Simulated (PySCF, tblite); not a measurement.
**C5H13AlClN: geometry, infrared bands and NMR shifts**

Wanted: the infrared bands and NMR shifts of C5H13AlClN (`CC[C@@H]1C[C@@H]1[Al@H-]([NH3+])[Cl]`), by calculation.

The runs use tblite 0.8.0 and PySCF 2.14.0, with density-fitted response routines of our own; the level of theory stands in each step. All values are computed, except where a source is named. Atoms count from 0, in the outputs and in this text.

### Step 1. Starting geometry

21 atoms, charge 0, multiplicity 1; geometry from: force field or distance geometry start.

Bonds of the start (Å): C0–C1 1.51, C1–C2 1.53, C2–C3 1.51, C3–C4 1.52, C4–Al5 2.01, Al5–N6 1.92, Al5–Cl7 2.21, C4–C2 1.52, C0–H8 1.11, C0–H9 1.11, C0–H10 1.11, C1–H11 1.10, C1–H12 1.13, C2–H13 1.12, C3–H14 1.10, C3–H15 1.13, C4–H16 1.11, Al5–H17 1.60, N6–H18 1.04, N6–H19 1.05, N6–H20 1.04.

### Step 2. Geometry optimisation with GFN2-xTB

Job settings and geometry (Å):

```
{"job": {"kind": "relax", "xc": "GFN2-xTB", "basis": "xTB"}, "charge": 0, "multiplicity": 1}
C     -2.297500     1.505800     0.456600
C     -0.918800     0.921000     0.266400
C     -0.898800    -0.089400    -0.886000
C     -1.051700    -1.542400    -0.509100
C      0.286500    -1.032700    -1.010700
Al     1.783200    -1.107600     0.330000
N      2.636600     0.605000     0.432100
Cl     3.269200    -2.619200    -0.300000
H     -3.031000     0.702400     0.696400
H     -2.630400     2.032200    -0.463600
H     -2.297400     2.237200     1.292200
H     -0.206400     1.733900     0.044400
H     -0.609300     0.453000     1.246600
H     -1.371000     0.198100    -1.859600
H     -1.626300    -2.145200    -1.234100
H     -1.117400    -1.748800     0.602800
H      0.481500    -1.353400    -2.058900
H      1.209800    -1.504400     1.769000
H      3.657400     0.485900     0.619600
H      2.222400     1.160000     1.220200
H      2.500500     1.125300    -0.457700
```

The run is started by

```sh
OMP_NUM_THREADS=1 python probes_run.py task.json out
```

The driver reads the jobs from task.json and runs them one after another.

The log of the run:

```text
step      E/eV     max force
  0    -705.00540    3.031
  1    -705.31016    2.183
  2    -705.56252    0.803
  3    -705.60862    0.600
  4    -705.63941    0.307
  5    -705.65045    0.230
  6    -705.66221    0.234
  7    -705.66788    0.193
  8    -705.67266    0.139
  9    -705.67630    0.142
 10    -705.67935    0.099
 11    -705.68172    0.136
 12    -705.68406    0.133
 13    -705.68621    0.093
 14    -705.68792    0.086
 15    -705.68927    0.082
 16    -705.69051    0.084
 17    -705.69158    0.077
 18    -705.69234    0.049
 19    -705.69294    0.058
 20    -705.69356    0.076
 21    -705.69432    0.073
 22    -705.69517    0.065
 23    -705.69606    0.061
 24    -705.69694    0.064
 25    -705.69781    0.071
 26    -705.69862    0.072
 27    -705.69935    0.066
 28    -705.70011    0.095
 29    -705.70103    0.101
 30    -705.70228    0.113
 31    -705.70397    0.112
 32    -705.70601    0.100
 33    -705.70791    0.095
 34    -705.70925    0.064
 35    -705.71013    0.067
 36    -705.71080    0.070
 37    -705.71150    0.064
 38    -705.71236    0.072
 39    -705.71324    0.068
 40    -705.71405    0.064
 41    -705.71479    0.064
 42    -705.71552    0.069
 43    -705.71623    0.078
 44    -705.71682    0.056
 45    -705.71724    0.055
 46    -705.71760    0.051
 47    -705.71797    0.051
 48    -705.71840    0.060
 49    -705.71885    0.049
 50    -705.71933    0.059
 51    -705.71980    0.052
 52    -705.72019    0.050
 53    -705.72047    0.029
 54    -705.72068    0.036
 55    -705.72085    0.035
 56    -705.72111    0.043
 57    -705.72138    0.045
 58    -705.72159    0.031
 59    -705.72172    0.024
 60    -705.72185    0.027
 61    -705.72204    0.035
 62    -705.72231    0.036
 63    -705.72260    0.028
 64    -705.72284    0.035
 65    -705.72302    0.034
 66    -705.72319    0.031
 67    -705.72341    0.034
 68    -705.72366    0.036
 69    -705.72388    0.031
 70    -705.72404    0.025
 71    -705.72417    0.026
 72    -705.72432    0.030
 73    -705.72449    0.027
 74    -705.72462    0.023
 75    -705.72471    0.024
 76    -705.72482    0.022
 77    -705.72493    0.024
 78    -705.72506    0.027
 79    -705.72517    0.026
 80    -705.72526    0.023
 81    -705.72536    0.024
 82    -705.72549    0.028
 83    -705.72565    0.034
 84    -705.72585    0.034
 85    -705.72603    0.033
 86    -705.72622    0.028
 87    -705.72638    0.038
 88    -705.72661    0.053
 89    -705.72682    0.049
 90    -705.72710    0.044
 91    -705.72734    0.037
 92    -705.72758    0.038
 93    -705.72782    0.045
 94    -705.72811    0.041
 95    -705.72842    0.040
 96    -705.72861    0.043
 97    -705.72887    0.034
 98    -705.72909    0.033
 99    -705.72930    0.044
100    -705.72945    0.041
101    -705.72966    0.043
102    -705.72986    0.039
103    -705.73010    0.040
104    -705.73025    0.032
105    -705.73053    0.033
106    -705.73081    0.030
107    -705.73105    0.030
108    -705.73095    0.114
109    -705.73136    0.030
110    -705.73150    0.020
111    -705.73172    0.018
112    -705.73188    0.021
113    -705.73198    0.023
114    -705.73211    0.022
115    -705.73221    0.019
116    -705.73228    0.015
117    -705.73233    0.015
118    -705.73237    0.015
119    -705.73240    0.013
120    -705.73243    0.012
121    -705.73245    0.010
122    -705.73247    0.009
```

The steps of the relaxation: (not every step is listed)

| step | energy from step 0 (eV) | largest force (eV/Å) |
| --- | --- | --- |
| 0 | 0.0000 | 3.0311 |
| 1 | -0.3048 | 2.1833 |
| 2 | -0.5571 | 0.8034 |
| 3 | -0.6032 | 0.6003 |
| 4 | -0.6340 | 0.3072 |
| 5 | -0.6450 | 0.2302 |
| 6 | -0.6568 | 0.2343 |
| 7 | -0.6625 | 0.1932 |
| 8 | -0.6673 | 0.1389 |
| 18 | -0.6869 | 0.0494 |
| 28 | -0.6947 | 0.0949 |
| 38 | -0.7070 | 0.0723 |
| 48 | -0.7130 | 0.0601 |
| 58 | -0.7162 | 0.0310 |
| 68 | -0.7183 | 0.0365 |
| 78 | -0.7197 | 0.0266 |
| 88 | -0.7212 | 0.0528 |
| 98 | -0.7237 | 0.0326 |
| 108 | -0.7255 | 0.1136 |
| 117 | -0.7269 | 0.0152 |
| 118 | -0.7270 | 0.0150 |
| 119 | -0.7270 | 0.0134 |
| 120 | -0.7270 | 0.0117 |
| 121 | -0.7270 | 0.0102 |
| 122 | -0.7271 | 0.0091 |

Distances of close pairs at the start and the end, largest changes first:

| bond | before (Å) | after (Å) | change (Å) |
| --- | --- | --- | --- |
| Al5–N6 | 1.916 | 2.099 | +0.183 |
| Al5–Cl7 | 2.211 | 2.049 | -0.162 |
| C3–H15 | 1.133 | 1.084 | -0.049 |
| Al5–H17 | 1.599 | 1.551 | -0.049 |
| C1–H12 | 1.129 | 1.095 | -0.035 |
| N6–H19 | 1.049 | 1.016 | -0.033 |
| C2–H13 | 1.120 | 1.086 | -0.033 |
| N6–H18 | 1.045 | 1.018 | -0.027 |

The next job starts from the end point, and lists it.

### Step 3. Vibrational analysis with GFN2-xTB

Job settings and geometry (Å):

```
{"job": {"kind": "ir", "xc": "GFN2-xTB", "basis": "xTB"}, "charge": 0, "multiplicity": 1}
C     -2.235817     1.373956     0.621276
C     -0.835613     0.965002     0.173395
C     -0.872929    -0.047915    -0.945549
C     -1.120264    -1.475799    -0.612335
C      0.260182    -1.036964    -1.084688
Al     1.621083    -1.262751     0.350610
N      2.606976     0.588896     0.413362
Cl     3.252446    -2.446372    -0.018689
H     -2.783880     0.507169     0.981436
H     -2.789534     1.807090    -0.209350
H     -2.186932     2.109296     1.421595
H     -0.290234     1.856769    -0.156342
H     -0.296132     0.515361     1.013390
H     -1.327888     0.328178    -1.857679
H     -1.743444    -2.068649    -1.267266
H     -1.230650    -1.728752     0.435434
H      0.445737    -1.320682    -2.124276
H      1.114818    -1.317222     1.815119
H      3.327441     0.548886     1.130775
H      2.008716     1.388559     0.599938
H      3.067000     0.732888    -0.483693
```

The log of the run:

```text
mode    cm-1     km/mol
  1      46.4      4.66
  2      73.1      4.28
  3      79.8      4.94
  4      98.3      0.57
  5     124.5      7.44
  6     125.1      1.75
  7     133.8      1.39
  8     169.4      1.83
  9     203.4      0.25
 10     237.6      1.10
 11     330.6      6.12
 12     376.5     38.22
 13     381.0     44.51
 14     410.0     20.47
 15     457.6      1.91
 16     508.0     30.72
 17     562.4    220.05
 18     601.3     69.23
 19     682.5    640.35
 20     812.1     15.23
 21     839.1      1.20
 22     872.2      5.89
 23     930.7     13.66
 24     972.5     13.44
 25     983.4     23.06
 26    1035.7      6.94
 27    1056.2      0.53
 28    1080.6      8.76
 29    1102.5      4.06
 30    1106.2      3.58
 31    1180.5      2.11
 32    1214.7    288.64
 33    1224.3      6.51
 34    1246.4      3.93
 35    1272.1      7.54
 36    1319.9      4.67
 37    1400.4      6.37
 38    1410.9      0.91
 39    1469.5     12.48
 40    1478.6     19.77
 41    1480.8     37.23
 42    1485.3     26.80
 43    1501.3      2.02
 44    1505.9      2.02
 45    1747.7    245.65
 46    2914.6     74.76
 47    2919.0     62.33
 48    2939.6     26.28
 49    2999.7     55.58
 50    3026.1     46.65
 51    3029.8     29.47
 52    3031.4     70.55
 53    3045.6     28.46
 54    3064.1     66.33
 55    3367.3     36.30
 56    3379.1     22.77
 57    3401.4     20.95
```

The strongest bands and the atoms that carry them (share of the mass-weighted mode):

| cm⁻¹ | km/mol | atoms |
| --- | --- | --- |
| 562 | 220.1 | H17 68 %, Al5 15 % |
| 601 | 69.2 | Al5 34 %, C4 28 %, H17 15 % |
| 682 | 640.4 | H17 76 %, Al5 17 % |
| 1215 | 288.6 | H20 28 %, H18 28 %, H19 27 %, N6 15 % |
| 1748 | 245.7 | H17 97 % |
| 2915 | 74.8 | H11 90 % |
| 3031 | 70.5 | H15 47 %, H9 31 %, H10 12 % |
| 3064 | 66.3 | H14 91 % |

### Step 4. NMR shieldings: PBE0/pcSseg-1

Same as in step 3 but for these lines:

```diff
@@ -1,2 +1,2 @@
-{"job": {"kind": "ir", "xc": "GFN2-xTB", "basis": "xTB"}, "charge": 0, "multiplicity": 1}
+{"job": {"kind": "nmr", "xc": "PBE0", "basis": "pcSseg-1"}, "charge": 0, "multiplicity": 1}
 C     -2.235817     1.373956     0.621276
```

Level: GIAO PBE0/pcSseg-1 NMR shielding, non-relativistic, gas phase.

The log of the run:

```text
coarse grid: 17800 points
cycle   1  E = -955.0678882450  dE =  7.244e-01  |g| = 5.222e-01  |ddm| = 3.935e+00
cycle   2  E = -955.0614518046  dE =  6.436e-03  |g| = 5.773e-01  |ddm| = 1.104e+00
cycle   3  E = -955.1450701788  dE = -8.362e-02  |g| = 5.859e-02  |ddm| = 5.939e-01
cycle   4  E = -955.1457840472  dE = -7.139e-04  |g| = 2.733e-02  |ddm| = 9.035e-02
cycle   5  E = -955.1459493690  dE = -1.653e-04  |g| = 4.976e-03  |ddm| = 3.020e-02
cycle   6  E = -955.1459547031  dE = -5.334e-06  |g| = 1.932e-03  |ddm| = 5.746e-03
final grid: 160504 points
cycle   7  E = -955.1879397529  dE = -5.251e-05  |g| = 1.054e-02  |ddm| = 3.715e-02
cycle   8  E = -955.1879282572  dE =  1.150e-05  |g| = 1.267e-02  |ddm| = 1.869e-02
cycle   9  E = -955.1879660936  dE = -3.784e-05  |g| = 6.749e-04  |ddm| = 1.051e-02
cycle  10  E = -955.1879661695  dE = -7.588e-08  |g| = 2.636e-04  |ddm| = 8.818e-04
cycle  11  E = -955.1879661852  dE = -1.572e-08  |g| = 4.684e-05  |ddm| = 2.349e-04
cycle  12  E = -955.1879661856  dE = -4.250e-10  |g| = 1.389e-05  |ddm| = 5.585e-05
converged SCF energy = -955.1879661856

GIAO shielding tensors (ppm)
atom      isotropic    diamagn.    paramagn.     s11        s22        s33       span
  0 C      170.542     245.071     -74.529    158.244    164.914    188.468     30.225
  1 C      151.184     249.004     -97.821    137.243    149.073    167.235     29.992
  2 C      166.559     251.654     -85.095    133.880    155.211    210.585     76.705
  3 C      177.109     254.660     -77.551    147.828    171.094    212.406     64.578
  4 C      186.708     254.263     -67.555    150.717    182.569    226.840     76.123
  5 Al     417.861     795.197    -377.337    366.216    420.211    467.155    100.939
  6 N      225.907     317.290     -91.383    217.687    223.743    236.291     18.604
  7 Cl     984.554    1148.942    -164.388    921.649    996.760   1035.253    113.605
  8 H       30.487      29.525       0.962     25.544     30.191     35.727     10.182
  9 H       30.699      28.985       1.714     26.558     28.379     37.159     10.601
 10 H       30.711      28.521       2.189     25.711     27.855     38.567     12.856
 11 H       30.086      33.614      -3.529     24.824     30.614     34.818      9.994
 12 H       30.963      34.517      -3.554     24.899     32.395     35.596     10.697
 13 H       30.925      33.571      -2.646     24.249     28.341     40.184     15.935
 14 H       30.957      32.036      -1.080     25.293     26.059     41.518     16.225
 15 H       31.607      33.174      -1.566     26.997     28.971     38.855     11.858
 16 H       32.362      32.273       0.090     25.287     28.583     43.217     17.930
 17 H       27.795      30.433      -2.638     23.915     27.260     32.211      8.296
 18 H       29.636      27.885       1.752     23.343     25.918     39.648     16.305
 19 H       29.578      32.345      -2.767     22.160     27.102     39.473     17.313
 20 H       29.538      29.681      -0.143     25.148     25.852     37.615     12.467
```

Run time: 47 s. Hardware: 1 thread of Arm Neoverse V1, shared host; peak memory 0.96 GiB.

Shifts follow as δ = σ(reference) − σ, with reference shieldings (ppm) from runs at the same level and on the same kind of geometry: 1H TMS 31.72, 13C TMS 186.9, 15N NH3 267.7, 27Al AlH4- 490.0, 35Cl HCl 950. The references are single molecules in the gas phase, so shifts against H2O, NH3, PH3, H3PO4 or CFCl3 are not on the usual liquid scales and can be off by tens of ppm. Shifts against hydride references such as AlH4− lie on their own scale. Atoms listed in one row are averaged.

| atoms | environment | σ (ppm) | δ (ppm) |
| --- | --- | --- | --- |
| C1 | sp3 CH2 | 151.2 | 35.7 |
| C2 | three-membered-ring carbon | 166.6 | 20.4 |
| C0 | methyl carbon | 170.5 | 16.4 |
| C3 | three-membered-ring carbon | 177.1 | 9.8 |
| C4 | three-membered-ring carbon | 186.7 | 0.2 |
| H17 | hydrogen on an aluminium bonded to C, Cl, N | 27.80 | 3.92 |
| H18, H19, H20 | hydrogen on a donor nitrogen of a Lewis adduct | 29.58 | 2.13 |
| H11 | hydrogen on an sp3 CH2 | 30.09 | 1.63 |
| H8, H9, H10 | hydrogen on a methyl carbon | 30.63 | 1.08 |
| H13 | hydrogen on a three-membered-ring carbon | 30.92 | 0.79 |
| H14 | hydrogen on a three-membered-ring carbon | 30.96 | 0.76 |
| H12 | hydrogen on an sp3 CH2 | 30.96 | 0.75 |
| H15 | hydrogen on a three-membered-ring carbon | 31.61 | 0.11 |
| H16 | hydrogen on a three-membered-ring carbon | 32.36 | -0.65 |
| Al5 | aluminium bonded to C, Cl, N, H | 417.9 | 72.1 |
| N6 | donor nitrogen of a Lewis adduct | 225.9 | 41.8 |
| Cl7 | chlorine bonded to Al | 985 | -35 |

The run also stored atomic charges by several schemes (e):

| atoms | Mulliken | IAO | Hirshfeld | ESP fit |
| --- | --- | --- | --- | --- |
| C0 | -0.24 | -0.42 | -0.12 | -0.48 |
| C1 | -0.25 | -0.24 | -0.07 | 0.04 |
| C2 | -0.25 | -0.12 | -0.05 | -0.19 |
| C3 | -0.17 | -0.28 | -0.10 | -0.18 |
| C4 | -0.55 | -0.51 | -0.21 | -0.40 |
| Al5 | 0.92 | 0.76 | 0.37 | 0.65 |
| N6 | -0.49 | -0.62 | -0.16 | -0.89 |
| Cl7 | -0.42 | -0.40 | -0.25 | -0.37 |

Mayer bond orders: C0–C1 1.07, C1–C2 1.01, C2–C3 0.94, C3–C4 0.94, C4–Al5 0.75, Al5–N6 0.35, Al5–Cl7 0.93, C4–C2 0.94.

Ring of atoms C2, C3, C4: NICS(0) -45.1, NICS(1) -8.7, NICS(1)zz -23.4 ppm (means of both faces).

In rings of three or four atoms NICS is ruled by the nearby σ bonds, so it says little on aromaticity.

### Step 5. Outcome

| quantity | value |
| --- | --- |
| strongest single infrared mode (GFN2-xTB) | 682 cm⁻¹, 640 km/mol |
| zero-point energy (GFN2-xTB) | 106.4 kcal/mol |
| 13C shifts against TMS (PBE0/pcSseg-1) | 35.7, 20.4, 16.4, 9.8, 0.2 ppm |
| 1H shifts against TMS (PBE0/pcSseg-1, means over atoms taken as alike) | 3.92, 2.13, 1.63, 1.08, 0.79, 0.76, 0.75, 0.11, -0.65 ppm |
| 27Al shifts against AlH4- (PBE0/pcSseg-1) | 72.1 ppm |
| 15N shifts against NH3 (PBE0/pcSseg-1) | 41.8 ppm |
| 35Cl shifts against HCl (PBE0/pcSseg-1) | -35 ppm |

What this shows: Over 122 steps the energy fell by 0.727 eV; of the close pairs, Al5–N6 changed most, 1.916 to 2.099 Å. All 57 modes are real, so the xTB geometry is a minimum. The strongest single mode, at 682 cm⁻¹, moves mainly H17. Unscaled tight-binding wavenumbers are off by several per cent, some by more. Its intensities can rank the bands wrongly. At PBE0/pcSseg-1: The widest tensor belongs to Cl7: span 114 ppm, with a paramagnetic part of -164 ppm.
